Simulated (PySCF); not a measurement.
# CrCl₄: ligand-field states

Aim: compute the ligand-field states of CrCl₄.

Programs: PySCF 2.14.0, with routines of our own; each step states its level. All values are computed. Atoms count from 0.

## Step 1: The system as given

5 atoms, charge 0, states of the metal's open shell are computed; geometry from: model geometry, bond lengths from ionic radii.

## Step 2: Ligand-field states: state-averaged CASSCF

The job: settings as JSON, then the geometry in Å.

```
{"job": {"kind": "lf", "basis": {"metal": "x2c-TZVPall", "ligand": "x2c-SVPall"}, "nevpt": true}, "charge": 0, "metal": "Cr", "open_shell": "d2"}
Cr     0.000000     0.000000     0.000000
Cl     1.235529     1.235529     1.235530
Cl    -1.235529    -1.235529     1.235530
Cl    -1.235529     1.235529    -1.235530
Cl     1.235529    -1.235529    -1.235530
```

Level: state-averaged CASSCF of the metal d shell, SC-NEVPT2 on the averaged canonical orbitals, state-interaction spin-orbit coupling.

Run with:

```console
> OMP_NUM_THREADS=1 python lf_run.py task.json out
```

The driver reads the jobs from task.json and runs them one after another.

The log of the run:

```text
basis functions 120, electrons 92, active (2e, 5o)
stage 1: DIIS on the effective Fock matrix, level shift 0.30
cycle   1  E = -2892.3455823174  dE = -2.892e+03  max|g| = 4.455e-01
cycle   2  E = -2891.4690117773  dE =  8.766e-01  max|g| = 5.302e-01
cycle   3  E = -2892.5542562586  dE = -1.085e+00  max|g| = 1.371e-01
cycle   4  E = -2892.5140376503  dE =  4.022e-02  max|g| = 3.730e-01
cycle   5  E = -2892.4677506987  dE =  4.629e-02  max|g| = 4.831e-01
cycle   6  E = -2892.4099310011  dE =  5.782e-02  max|g| = 5.917e-01
cycle   7  E = -2892.4522190553  dE = -4.229e-02  max|g| = 5.148e-01
cycle   8  E = -2892.5321495657  dE = -7.993e-02  max|g| = 3.182e-01
cycle   9  E = -2892.5879205842  dE = -5.577e-02  max|g| = 1.196e-01
cycle  10  E = -2892.5952975414  dE = -7.377e-03  max|g| = 3.220e-02
cycle  11  E = -2892.5960217308  dE = -7.242e-04  max|g| = 4.061e-02
cycle  12  E = -2892.5960749138  dE = -5.318e-05  max|g| = 3.652e-02
cycle  13  E = -2892.5967987619  dE = -7.238e-04  max|g| = 1.923e-02
cycle  14  E = -2892.5968774428  dE = -7.868e-05  max|g| = 1.642e-02
cycle  15  E = -2892.5967839789  dE =  9.346e-05  max|g| = 2.038e-02
cycle  16  E = -2892.5964755760  dE =  3.084e-04  max|g| = 3.002e-02
cycle  17  E = -2892.5952713948  dE =  1.204e-03  max|g| = 5.356e-02
cycle  18  E = -2892.5903264159  dE =  4.945e-03  max|g| = 1.075e-01
cycle  19  E = -2892.5738259482  dE =  1.650e-02  max|g| = 2.106e-01
stage 2: quasi-Newton rotations from the point of smallest gradient
cycle  22  E = -2892.5970066096  dE = -1.292e-04  max|g| = 6.555e-03
cycle  23  E = -2892.5970582238  dE = -5.161e-05  max|g| = 1.670e-03
cycle  24  E = -2892.5970672683  dE = -9.044e-06  max|g| = 8.086e-04
cycle  25  E = -2892.5970683504  dE = -1.082e-06  max|g| = 2.445e-04
cycle  26  E = -2892.5970685335  dE = -1.832e-07  max|g| = 7.770e-05
cycle  27  E = -2892.5970685595  dE = -2.594e-08  max|g| = 3.629e-05
cycle  28  E = -2892.5970685638  dE = -4.336e-09  max|g| = 1.084e-05
cycle  29  E = -2892.5970685643  dE = -4.661e-10  max|g| = 6.383e-06
converged average energy = -2892.5970685643

 mult deg   label        CASSCF/cm-1   NEVPT2/cm-1
   3   1   3A2                 0.0           0.0
   1   2   1E              14014.6       12257.7
   3   3   3T2              8652.7       12339.1
   3   3   3T1             14365.0       18491.9
   1   1   1A1             23119.6       21007.0
   1   3   1T2             21385.4       23231.6
   3   3   3T1             24616.2       26031.1
   1   3   1T1             25068.4       26065.8
   1   2   1E              30662.3       33498.9
   1   3   1T2             32592.8       34766.8
   1   1   1A1             53460.8       47634.6

spin-orbit levels / cm-1
      0.00  x3  3A2 1.00
  12023.54  x2  1E 0.59 3T2 0.41
  12300.23  x1  3T2 1.00
  12323.85  x3  3T2 1.00
  12368.79  x3  3T2 1.00
  12589.67  x2  3T2 0.59 1E 0.41
  18384.94  x3  3T1 1.00
  18402.62  x2  3T1 1.00
  18621.57  x3  3T1 1.00
  18717.12  x1  3T1 0.99
  21032.82  x1  1A1 0.99
  23220.66  x1  1T2 0.99
  23220.68  x2  1T2 0.99
  25850.76  x1  3T1 1.00
  25895.78  x3  3T1 0.77 1T1 0.23
  26132.38  x1  1T1 0.77 3T1 0.23
  26132.40  x2  1T1 0.77 3T1 0.23
  26139.53  x2  3T1 1.00
  26162.15  x3  3T1 0.99
  33515.16  x1  1E 1.00
  33515.19  x1  1E 1.00
  34781.65  x2  1T2 1.00
  34781.67  x1  1T2 1.00
  47654.48  x1  1A1 1.00
```

Run time: 8 s. Hardware: 1 thread of Arm Neoverse V1, shared host; peak memory 0.31 GiB.

Warnings kept with the result: strongly covalent, metal-shell active space is small for this complex.

In short:

```csv
quantity,value
spin-orbit constant ζ,200 cm⁻¹
```

Powder susceptibility:

```csv
T (K),χT (cm³ K/mol),μ(eff)
2,0.947,2.75
5,0.947,2.75
10,0.948,2.75
20,0.949,2.75
30,0.950,2.76
50,0.952,2.76
75,0.954,2.76
100,0.957,2.77
150,0.962,2.77
200,0.967,2.78
250,0.972,2.79
300,0.977,2.79
```

## Step 3: Ligand-field states: state-averaged CASSCF (bond length × 0.92)

The job: settings as JSON, then the geometry in Å.

```
{"job": {"kind": "lf", "basis": {"metal": "x2c-TZVPall", "ligand": "x2c-SVPall"}, "nevpt": true, "reuse": true}, "charge": 0, "metal": "Cr", "open_shell": "d2"}
Cr     0.000000     0.000000     0.000000
Cl     1.136687     1.136687     1.136687
Cl    -1.136687    -1.136687     1.136687
Cl    -1.136687     1.136687    -1.136687
Cl     1.136687    -1.136687    -1.136687
```

With the program's defaults for keys left out, this is: state-averaged CASSCF of the metal d shell, SC-NEVPT2 on the averaged canonical orbitals, state-interaction spin-orbit coupling.

The log of the run:

```text
basis functions 120, electrons 92, active (2e, 5o)
start from the orbitals of the previous structure
stage 1: DIIS on the effective Fock matrix, level shift 0.30
cycle   1  E = -2888.9069988950  dE = -2.889e+03  max|g| = 6.049e+00
cycle   2  E = -2891.1376150191  dE = -2.231e+00  max|g| = 1.832e+00
cycle   3  E = -2890.6427633214  dE =  4.949e-01  max|g| = 1.823e+00
cycle   4  E = -2892.2410168583  dE = -1.598e+00  max|g| = 5.078e-01
cycle   5  E = -2892.5322450220  dE = -2.912e-01  max|g| = 3.356e-02
cycle   6  E = -2892.5299057372  dE =  2.339e-03  max|g| = 9.544e-02
cycle   7  E = -2892.5353046786  dE = -5.399e-03  max|g| = 5.667e-02
cycle   8  E = -2892.5364278352  dE = -1.123e-03  max|g| = 3.934e-02
cycle   9  E = -2892.5371334029  dE = -7.056e-04  max|g| = 2.476e-02
cycle  10  E = -2892.5371950635  dE = -6.166e-05  max|g| = 2.330e-02
cycle  11  E = -2892.5371851896  dE =  9.874e-06  max|g| = 2.335e-02
cycle  12  E = -2892.5371689798  dE =  1.621e-05  max|g| = 2.364e-02
cycle  13  E = -2892.5371573014  dE =  1.168e-05  max|g| = 2.384e-02
cycle  14  E = -2892.5371573315  dE = -3.010e-08  max|g| = 2.366e-02
cycle  15  E = -2892.5372130373  dE = -5.571e-05  max|g| = 2.182e-02
cycle  16  E = -2892.5372091665  dE =  3.871e-06  max|g| = 2.237e-02
cycle  17  E = -2892.5371972258  dE =  1.194e-05  max|g| = 2.319e-02
cycle  18  E = -2892.5371612645  dE =  3.596e-05  max|g| = 2.461e-02
cycle  19  E = -2892.5371440280  dE =  1.724e-05  max|g| = 2.540e-02
cycle  20  E = -2892.5371712424  dE = -2.721e-05  max|g| = 2.485e-02
cycle  21  E = -2892.5371663317  dE =  4.911e-06  max|g| = 2.514e-02
cycle  22  E = -2892.5371967560  dE = -3.042e-05  max|g| = 2.428e-02
cycle  23  E = -2892.5372172375  dE = -2.048e-05  max|g| = 2.355e-02
cycle  24  E = -2892.5371579592  dE =  5.928e-05  max|g| = 2.549e-02
cycle  25  E = -2892.5370695968  dE =  8.836e-05  max|g| = 2.739e-02
cycle  26  E = -2892.5369190856  dE =  1.505e-04  max|g| = 3.035e-02
stage 2: quasi-Newton rotations from the point of smallest gradient
cycle  29  E = -2892.5375176347  dE = -3.046e-04  max|g| = 6.086e-03
cycle  30  E = -2892.5375528499  dE = -3.522e-05  max|g| = 1.273e-03
cycle  31  E = -2892.5375568348  dE = -3.985e-06  max|g| = 4.417e-04
cycle  32  E = -2892.5375571844  dE = -3.496e-07  max|g| = 1.596e-04
cycle  33  E = -2892.5375572560  dE = -7.163e-08  max|g| = 5.280e-05
cycle  34  E = -2892.5375572648  dE = -8.847e-09  max|g| = 1.924e-05
cycle  35  E = -2892.5375572654  dE = -5.048e-10  max|g| = 3.153e-06
converged average energy = -2892.5375572654

 mult deg   label        CASSCF/cm-1   NEVPT2/cm-1
   3   1   3A2                 0.0           0.0
   1   2   1E              13142.9       11273.1
   3   3   3T2             11219.2       14218.6
   1   1   1A1             22474.5       19712.4
   3   3   3T1             17617.3       20139.0
   1   3   1T2             23480.2       24507.2
   1   3   1T1             26361.7       26755.7
   3   3   3T1             28155.2       29541.8
   1   2   1E              34440.1       36491.7
   1   3   1T2             36747.7       37823.3
   1   1   1A1             55062.8       49279.6

spin-orbit levels / cm-1
      0.00  x3  3A2 1.00
  11249.67  x2  1E 0.99
  14205.02  x1  3T2 1.00
  14215.52  x3  3T2 1.00
  14234.05  x3  3T2 1.00
  14249.94  x2  3T2 0.99
  19656.48  x1  1A1 0.91 3T1 0.09
  20053.36  x3  3T1 1.00
  20064.14  x2  3T1 1.00
  20240.23  x3  3T1 1.00
  20390.29  x1  3T1 0.91 1A1 0.09
  24507.06  x3  1T2 1.00
  26759.83  x3  1T1 1.00
  29385.32  x1  3T1 1.00
  29475.20  x3  3T1 1.00
  29635.95  x2  3T1 1.00
  29645.50  x3  3T1 1.00
  36505.07  x2  1E 1.00
  37835.49  x3  1T2 1.00
  49294.90  x1  1A1 1.00
```

Wall time 7.3 s (1 thread of Arm Neoverse V1, shared host); peak memory 0.31 GiB.

Warnings kept with the result: strongly covalent, metal-shell active space is small for this complex.

Key values:

```
             quantity     value
spin-orbit constant ζ  178 cm⁻¹
```

Powder susceptibility:

```csv
T (K),χT (cm³ K/mol),μ(eff)
2,0.960,2.77
20,0.962,2.77
100,0.968,2.78
300,0.982,2.80
```

## Step 4: Ligand-field states: state-averaged CASSCF (bond length × 0.96)

The job: settings as JSON, then the geometry in Å.

```
{"job": {"kind": "lf", "basis": {"metal": "x2c-TZVPall", "ligand": "x2c-SVPall"}, "nevpt": true, "reuse": true}, "charge": 0, "metal": "Cr", "open_shell": "d2"}
Cr     0.000000     0.000000     0.000000
Cl     1.186108     1.186108     1.186109
Cl    -1.186108    -1.186108     1.186109
Cl    -1.186108     1.186108    -1.186109
Cl     1.186108    -1.186108    -1.186109
```

Method: state-averaged CASSCF of the metal d shell, SC-NEVPT2 on the averaged canonical orbitals, state-interaction spin-orbit coupling.

The log of the run:

```text
basis functions 120, electrons 92, active (2e, 5o)
start from the orbitals of the previous structure
stage 1: DIIS on the effective Fock matrix, level shift 0.30
cycle   1  E = -2891.4022486249  dE = -2.891e+03  max|g| = 4.080e+00
cycle   2  E = -2892.5284607435  dE = -1.126e+00  max|g| = 3.689e-01
cycle   3  E = -2892.2571249921  dE =  2.713e-01  max|g| = 8.196e-01
cycle   4  E = -2892.2673740428  dE = -1.025e-02  max|g| = 8.469e-01
cycle   5  E = -2892.4664559272  dE = -1.991e-01  max|g| = 4.956e-01
cycle   6  E = -2892.5795741398  dE = -1.131e-01  max|g| = 4.482e-02
cycle   7  E = -2892.5817185831  dE = -2.144e-03  max|g| = 3.985e-02
cycle   8  E = -2892.5759182226  dE =  5.800e-03  max|g| = 1.089e-01
cycle   9  E = -2892.5765692981  dE = -6.511e-04  max|g| = 1.033e-01
cycle  10  E = -2892.5762563827  dE =  3.129e-04  max|g| = 1.062e-01
cycle  11  E = -2892.5734868796  dE =  2.770e-03  max|g| = 1.259e-01
cycle  12  E = -2892.5700552189  dE =  3.432e-03  max|g| = 1.476e-01
cycle  13  E = -2892.5649278149  dE =  5.127e-03  max|g| = 1.762e-01
cycle  14  E = -2892.5549369287  dE =  9.991e-03  max|g| = 2.223e-01
cycle  15  E = -2892.5415431706  dE =  1.339e-02  max|g| = 2.642e-01
stage 2: quasi-Newton rotations from the point of smallest gradient
cycle  18  E = -2892.5830150682  dE = -1.296e-03  max|g| = 1.658e-02
cycle  19  E = -2892.5832715566  dE = -2.565e-04  max|g| = 4.321e-03
cycle  20  E = -2892.5833138865  dE = -4.233e-05  max|g| = 1.494e-03
cycle  21  E = -2892.5833177168  dE = -3.830e-06  max|g| = 5.369e-04
cycle  22  E = -2892.5833186645  dE = -9.478e-07  max|g| = 1.566e-04
cycle  23  E = -2892.5833187318  dE = -6.721e-08  max|g| = 3.558e-05
cycle  24  E = -2892.5833187353  dE = -3.553e-09  max|g| = 8.267e-06
converged average energy = -2892.5833187353

 mult deg   label        CASSCF/cm-1   NEVPT2/cm-1
   3   1   3A2                 0.0           0.0
   1   2   1E              13632.8       11804.0
   3   3   3T2              9804.6       13080.4
   3   3   3T1             15880.2       19171.3
   1   1   1A1             22869.3       20419.9
   1   3   1T2             22352.4       23726.5
   1   3   1T1             25684.8       26308.1
   3   3   3T1             26142.7       27450.2
   1   2   1E              32367.1       34773.2
   1   3   1T2             34450.3       36049.9
   1   1   1A1             54200.4       48372.4

spin-orbit levels / cm-1
      0.00  x3  3A2 1.00
  11747.83  x2  1E 0.96 3T2 0.04
  13052.20  x1  3T2 1.00
  13070.29  x3  3T2 1.00
  13104.04  x3  3T2 1.00
  13149.86  x1  3T2 0.96 1E 0.04
  13149.87  x1  3T2 0.96 1E 0.04
  19074.06  x3  3T1 1.00
  19088.34  x2  3T1 1.00
  19288.15  x3  3T1 1.00
  19351.57  x1  3T1 0.97 1A1 0.03
  20465.61  x1  1A1 0.97 3T1 0.03
  23722.06  x1  1T2 0.99
  23722.07  x2  1T2 0.99
  26308.15  x1  1T1 0.99
  26308.17  x2  1T1 0.99
  27281.47  x1  3T1 1.00
  27384.68  x3  3T1 0.99
  27551.78  x2  3T1 1.00
  27566.96  x3  3T1 0.99
  34788.17  x1  1E 1.00
  34788.20  x1  1E 1.00
  36063.64  x2  1T2 1.00
  36063.67  x1  1T2 1.00
  48390.25  x1  1A1 1.00
```

It took 5.7 s on 1 thread of Arm Neoverse V1, shared host; peak memory 0.31 GiB.

Warnings kept with the result: strongly covalent, metal-shell active space is small for this complex.

Key values:

```
             quantity     value
spin-orbit constant ζ  190 cm⁻¹
```

Powder susceptibility:

```csv
T (K),χT (cm³ K/mol),μ(eff)
2,0.953,2.76
20,0.954,2.76
100,0.962,2.77
300,0.979,2.80
```

[end of part 1 of 2]
